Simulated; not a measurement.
# B: what a guessed cell relaxes into, part 2 of 2

Where does this trial cell of B go when cell and atoms are let free?

DFT PBE, scalar-relativistic, plane waves, PAW. The steps go on from the part before.

## Step 4: Final relaxation

The end of the coarse run is made exact in the group found at a tolerance of 0.06 Å and reduced to its primitive cell.

The input, input.yaml:

```yaml
crystal:
  lattice:
    - [2.6490161259, -1.6674473392, 0.0]
    - [2.6490161259, 1.6674473392, 0.0]
    - [0.0, 0.0, 2.9821203654]
  atoms:
    - { symbol: B, position: [0.1859825719, 0.4864798181, 0.25] }
    - { symbol: B, position: [0.8140174281, 0.5135201819, 0.75] }
    - { symbol: B, position: [0.5135201819, 0.8140174281, 0.25] }
    - { symbol: B, position: [0.4864798181, 0.1859825719, 0.75] }
basis:
  ecutwfc: 420
kpoints:
  mp_grid: { grid: [16, 16, 16] }
hamiltonian:
  xc: pbe
scf:
  occupations: { method: gaussian, width: 0.1 }
output:
  forces: true
  stress: true
  eigenvalues: true
relax:
  adjacent_minimum: "off"
  f_tol: 0.01
  max_steps: 80
  cell: { stress_tol: 0.05 }
```

Started as:

```
$ dft run input.yaml --threads 1 --pin off --max-ram 2560MiB --backend cpu --events-out ev --progress --plain --runs-dir out
```

The program printed, shortened:

```text
Warning: RAYON_NUM_THREADS=1 ignored (pool sized by the plan → 1); use --threads N
[...]
Pseudopotentials: kind: paw
Pseudopotential: B, paw, valence charge 3, recommended cutoff 420 eV (normal), B.paw
Functional definition: PBE
[...]
Crystal: 4 atoms, lattice volume = 26.345 Å³
Basis set: ecut = 420 eV, 529 PW (Γ), exchange–correlation on 48×48×40 points (8 copies of the dense FFT grid, shifted against one another)
Bands: 10, of which v1, the nominal top of the filled ones, is band 6 counted from 1 (5 counted from 0)
Symmetry: 8 space group operations
Space group: Cmcm (ITA 63), of the structure as read, at distance tolerance 3.0e-5 Å
k-points: 657 of 4096
[...]
SCF iter   1: F=—  HF=-622.602942 eV  |F-HF|=—  |Δ(HF+E_count)|=         —  Δρ=1.21e-2  dr2=4.53e-2  ethr=1.77e-3  ⟨swp⟩=5.1  Hψ=39620  notcnv=0
[...]
        0.046768       0.000000      -0.000000
        0.000000      -0.015005      -0.000000
       -0.000000      -0.000000       0.007278
  P = ⅓ Tr σ = 0.0130 GPa (0.130 kbar)
--- Band table (eV; the first three rows and the last of 657) ---
  k-point 0: bands = ["-5.7030", "4.5590", "6.5254", "7.3339", "8.0405", "10.2038", "12.3487", "14.4440", "14.6882", "17.3995"]
[...]
--- Relaxed structure (5 steps of the walk, 4 accepted, 1 SCFs on fresh bases) ---
  F+E_penalty+E_count = -622.58373309 eV   max|allowed force component| = 2.274e-3 eV/Å   (the final SCF, on the basis selected at the relaxed cell)
  cell:  # Å, volume = 26.3329 Å³
    - [2.6525741359880803, -1.6638102518448765, 0.0]
    - [2.6525741359880803, 1.6638102518448765, 0.0]
    - [0.0, 0.0, 2.983306891912732]
  atoms:
    - { symbol: B, position: [0.185253459403286, 0.48807111501878686, 0.24999999999999997] }
    - { symbol: B, position: [0.8147465405967138, 0.5119288849812129, 0.75] }
    - { symbol: B, position: [0.5119288849812129, 0.8147465405967138, 0.24999999999999997] }
    - { symbol: B, position: [0.48807111501878686, 0.185253459403286, 0.75] }
```

Wall time 2.2 min (1 thread of Intel Xeon at 2.50GHz (Skylake/Cascade Lake), shared host); peak memory 0.51 GiB.

The steps of the relaxation:

```
step  energy from step 1 (eV/cell)  largest force component (eV/Å)  pressure (GPa)  volume (Å³)
   1                        0.0000                          0.0544            0.07        26.34
   2                       -0.0007                          0.0277            0.09        26.33
   3                       -0.0008                          0.0136            0.10        26.33
   4                       -0.0008                          0.0368           -0.02        26.33
   5                       -0.0008                          0.0022            0.01        26.33
   6                       -0.0008                          0.0023            0.01        26.33
```

Step 1 is the start. Step 6 repeats the geometry before it on a plane-wave basis chosen anew for that cell, so its energy need not be comparable with the rows above. Step 4 was tried and not accepted.

Lengths and angles in the start's conventional setting:

|  | before | after | change |
| --- | --- | --- | --- |
| a (Å) | 5.298 | 5.305 | +0.1 % |
| b (Å) | 3.335 | 3.328 | -0.2 % |
| c (Å) | 2.982 | 2.983 | 0.0 % |
| volume (Å³/atom) | 6.59 | 6.58 | 0.0 % |
| shortest distance (Å) | 1.735 | 1.733 | -0.1 % |
| space group (0.01 Å) | Cmcm | Cmcm | same |

The run keeps the 8 symmetry operations of the start, so it could not have lowered the symmetry.

## Step 5: The same system, input altered

Changes to input.yaml since step 4:

```diff
@@ -17,7 +17,8 @@
 scf:
-  occupations: { method: gaussian, width: 0.1 }
+  occupations: { method: gaussian, width: 1.0 }
+  max_iter: 100
 output:
   forces: true
+  eigenvalues: true
   stress: true
-  eigenvalues: true
 relax:
```

Started as:

```
$ dft run input.yaml --threads 1 --pin off --max-ram 2560MiB --backend cpu --events-out ev --progress --plain --runs-dir out
```

The program printed, shortened:

```text
Warning: RAYON_NUM_THREADS=1 ignored (pool sized by the plan → 1); use --threads N
[...]
band count auto-derived: 11 (N_el = 12.0; filled up to band 6; 10 by the electrons, moments and atoms)
[...]
[... 3 set-up lines as earlier in the session ...]
[...]
Crystal: 4 atoms, lattice volume = 26.345 Å³
Basis set: ecut = 420 eV, 529 PW (Γ), exchange–correlation on 48×48×40 points (8 copies of the dense FFT grid, shifted against one another)
Bands: 11, of which v1, the nominal top of the filled ones, is band 6 counted from 1 (5 counted from 0)
[... 2 set-up lines as earlier in the session ...]
k-points: 657 of 4096
[...]
SCF iter   1: F=—  HF=-622.653587 eV  |F-HF|=—  |Δ(HF+E_count)|=         —  Δρ=1.10e-2  dr2=3.78e-2  ethr=1.77e-3  ⟨swp⟩=5.0  Hψ=39904  notcnv=0
[...]
       -0.000539       0.000000       0.000000
        0.000000       0.003564       0.000000
        0.000000       0.000000       0.001176
  P = ⅓ Tr σ = 0.0014 GPa (0.014 kbar)
--- Band table (eV; the first three rows and the last of 657) ---
  k-point 0: bands = ["-5.7059", "4.3682", "6.6145", "7.4509", "8.0929", "10.1293", "12.1141", "14.4863", "14.8621", "17.3373", "18.3935"]
[...]
--- Relaxed structure (6 steps of the walk, 6 accepted, 2 SCFs on fresh bases) ---
  F+E_penalty+E_count = -622.64202100 eV   max|allowed force component| = 3.474e-4 eV/Å   (the final SCF, on the basis selected at the relaxed cell)
  cell:  # Å, volume = 26.3897 Å³
    - [2.6429381797929548, -1.656961712267279, 0.0]
    - [2.6429381797929548, 1.656961712267279, 0.0]
    - [0.0, 0.0, 3.013045353778733]
  atoms:
    - { symbol: B, position: [0.1854685796376383, 0.4863088564627682, 0.25] }
    - { symbol: B, position: [0.8145314203623616, 0.5136911435372317, 0.7499999999999999] }
    - { symbol: B, position: [0.5136911435372317, 0.8145314203623616, 0.25] }
    - { symbol: B, position: [0.4863088564627682, 0.1854685796376383, 0.7499999999999999] }
```

Run time: 2.5 min. Hardware: 1 thread of Intel Xeon at 2.50GHz (Skylake/Cascade Lake), shared host; peak memory 0.51 GiB.

## Step 6: A look at that input

The run converged and reported no error. That alone doesn't make the input a sound one.

Look at the input: scf.occupations.width is 1.0. The width is far wider than usual, so occupations near the Fermi level are blurred and the entropy term grows.

To undo it: set scf.occupations.width to 0.1.

```csv
run,ending,energy change,pressure (GPa),gap (eV),force (eV/Å),cycles,time
step 4,converged,0,0.0,0.00,0.00,-,2.2 min
altered,converged,+5.6 meV/atom (σ→0),0.0,0.00,0.00,-,2.5 min
```

Changing the smearing moves the energy by +5.6 meV/atom (σ→0 values), and the final volume goes from 26.33 to 26.39 Å³.

## Step 7: Summary of results

What follows sums up all 2 parts. Changes of volume or cell count from the first structure of part 1.

| quantity | value |
| --- | --- |
| symmetry at the end (tolerance 0.05 Å) | space group Cmcm (No. 63) |
| conventional cell | a = 5.305 Å, b = 3.328 Å, c = 2.983 Å, α = 90.00°, β = 90.00°, γ = 90.00° |
| volume | 6.58 Å³/atom |
| energy over the standard state | +0.27 eV/atom |
| gap on the mesh | none (metal) |

In words: The space group Cmcm (No. 63) is kept, and the volume per atom shrinks by 19.5 % from the first guess. It lies above the element's standard state, so it is metastable at best. No finished test with a distortion of lower symmetry is shown, so the end may be a saddle point.
